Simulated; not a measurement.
# Hg3Os: a trial structure relaxed

Where does Hg3Os go from the start given, ReO3 type (Pm-3m, No. 221)?

Program: an electronic-structure code. Level of theory: DFT PBE, scalar-relativistic, plane waves, PAW. These are calculated values, not measurements.

## (1) The system as given

It takes space group Pm-3m (No. 221, cubic). The conventional cell has a = 4.818 Å, b = 4.818 Å, c = 4.818 Å, α = 90.00°, β = 90.00°, γ = 90.00°. Hg (site symmetry 4/mmm) has 2 Os at 2.41 Å as nearest neighbours. Around Os (site symmetry m-3m) lie 6 Hg at 2.41 Å.

Structure file:

```
CELL_PARAMETERS angstrom
4.81782 0.00000 0.00000
0.00000 4.81782 0.00000
0.00000 0.00000 4.81782
ATOMIC_POSITIONS crystal
Hg 0.50000 0.00000 0.00000
Hg 0.00000 0.50000 0.00000
Hg 0.00000 0.00000 0.50000
Os 0.00000 0.00000 0.00000
```

## (2) Quick check of gap, pressure and forces

The input, input.yaml:

```yaml
crystal:
  lattice:
    - [4.8178154963, 0.0, 0.0]
    - [0.0, 4.8178154963, 0.0]
    - [0.0, 0.0, 4.8178154963]
  atoms:
    - { symbol: Hg, position: [0.5, 0.0, 0.0] }
    - { symbol: Hg, position: [0.0, 0.5, 0.0] }
    - { symbol: Hg, position: [0.0, 0.0, 0.5] }
    - { symbol: Os, position: [0.0, 0.0, 0.0] }
basis:
  ecutwfc: 420
kpoints:
  mp_grid: { grid: [4, 4, 4] }
hamiltonian:
  xc: pbe
scf:
  occupations: { method: gaussian, width: 0.1 }
  lower_state_search: "off"
output:
  forces: true
  stress: true
  eigenvalues: true
```

On the command line:

```console
dft run input.yaml --threads 1 --pin off --max-ram 2560MiB --backend cpu --events-out ev --progress --plain --runs-dir out
```

What it wrote, cut to the lines that bear on the results:

```text
Warning: RAYON_NUM_THREADS=1 ignored (pool sized by the plan → 1); use --threads N
[...]
Pseudopotentials: kind: paw
Pseudopotential: Hg, paw, valence charge 20, recommended cutoff 420 eV (normal), Hg.paw
Pseudopotential: Os, paw, valence charge 16, recommended cutoff 420 eV (normal), Os.paw
Functional definition: PBE
[...]
Crystal: 4 atoms, lattice volume = 111.828 Å³
Basis set: ecut = 420 eV, 2109 PW (Γ), exchange–correlation on 72×72×72 points (8 copies of the dense FFT grid, shifted against one another)
Bands: 46, of which v1, the nominal top of the filled ones, is band 38 counted from 1 (37 counted from 0)
Symmetry: 48 space group operations
Space group: Pm-3m (ITA 221), of the structure as read, at distance tolerance 4.8e-5 Å
[...]
SCF converged after 7 iterations
Free energy (F): -52819.203324 eV
[...]
E sigma→0 (E₀):  -52819.195028 eV
Entropy (-TS):   -0.016591 eV (-4.148 meV/atom)
Fermi energy:    11.234971 eV
[...]
--- Forces (eV/Å), atoms counted from 1 ---
  atom   1  Hg     0.00000000    -0.00000000     0.00000000
  atom   2  Hg     0.00000000     0.00000000    -0.00000000
  atom   3  Hg     0.00000000     0.00000000     0.00000000
  atom   4  Os    -0.00000000    -0.00000000     0.00000000
[...]
--- Stress (GPa, compression-positive) ---
       24.390325       0.000000       0.000000
        0.000000      24.390325       0.000000
        0.000000       0.000000      24.390325
  P = ⅓ Tr σ = 24.3903 GPa (243.903 kbar)
--- Band table (eV; the first three rows and the last of 10) ---
[...]
```

It took 2.7 s on 1 thread of Intel Xeon Platinum 8375C at 2.90GHz (Ice Lake), shared host; peak memory 0.43 GiB.

From the probe: pressure 24.4 GPa, largest force 0.00 eV/Å, gap on this mesh none (metal). Stress or forces are large, so a loose relaxation on a coarse mesh comes first.

(Part 1 of 4 ends here.)
